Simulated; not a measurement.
**MgPd (CsCl type): a relaxation**

Aim: a sound relaxation of MgPd (CsCl type). The structure is shown as the input types it.

Computed with an electronic-structure code (Kohn-Sham DFT, with the functional, basis and potentials that each input names, unless a step's input says otherwise).

## Step 1: The structure to begin with

The structure is cubic, space group Pm-3m (No. 221). The conventional cell has a = 3.290 Å, b = 3.290 Å, c = 3.290 Å, α = 90.00°, β = 90.00°, γ = 90.00°. Mg (site symmetry m-3m) is surrounded by 8 Pd at 2.85 Å. Pd (site symmetry m-3m) has 8 Mg at 2.85 Å as nearest neighbours.

As a file:

```
CELL_PARAMETERS angstrom
3.29047 0.00000 0.00000
0.00000 3.29047 0.00000
0.00000 0.00000 3.29047
ATOMIC_POSITIONS crystal
Mg 0.00000 0.00000 0.00000
Pd 0.50000 0.50000 0.50000
```

## Step 2: Input and run

Input file input.yaml:

```yaml
crystal:
  lattice:
    - [3.2904665161, 0.0, 0.0]
    - [0.0, 3.2904665161, 0.0]
    - [0.0, 0.0, 3.2904665161]
  atoms:
    - { symbol: Mg, position: [0.0, 0.0, 0.0] }
    - { symbol: Pd, position: [0.5, 0.5, 0.5] }
kpoints:
  mp_grid: { grid: [13, 13, 13] }
scf:
  occupations: { method: fermi_dirac, width: 0.05 }
  max_iter: 80
hamiltonian:
  xc: scan0x
  pseudopotentials: { kind: paw }
output:
  forces: true
  stress: true
relax:
  f_tol: 0.005
  max_steps: 50
  cell: {}
```

On the command line:

```bash
$ dft run input.yaml --threads 1 --pin off --max-ram 2048MiB --backend cpu --events-out ev --progress --plain --runs-dir out
```

Q: Will this input give a usable result? If not, why, and what should change?

The program refused the input before any cycle. It says: «line 15 column 7: hamiltonian.xc: unknown variant `scan0x`, expected one of `lda`, `lda-pw`, `pw92`, `pbe`, `pbesol`, `rpbe`, `revpbe`, `blyp`, ...»

In the input, hamiltonian.xc is scan0x. The method's name matches nothing in the program's list.

Fix: set hamiltonian.xc to pbe. Any name on the list would pass the check; the nearest listed spelling may be what was meant.

Timing: the run behind this (2 atoms in its input) lasted 0.03 s of wall time on one thread of Intel Xeon Platinum 8259CL (Skylake/Cascade Lake). The host was shared, so the time is rough. The program was a development build.
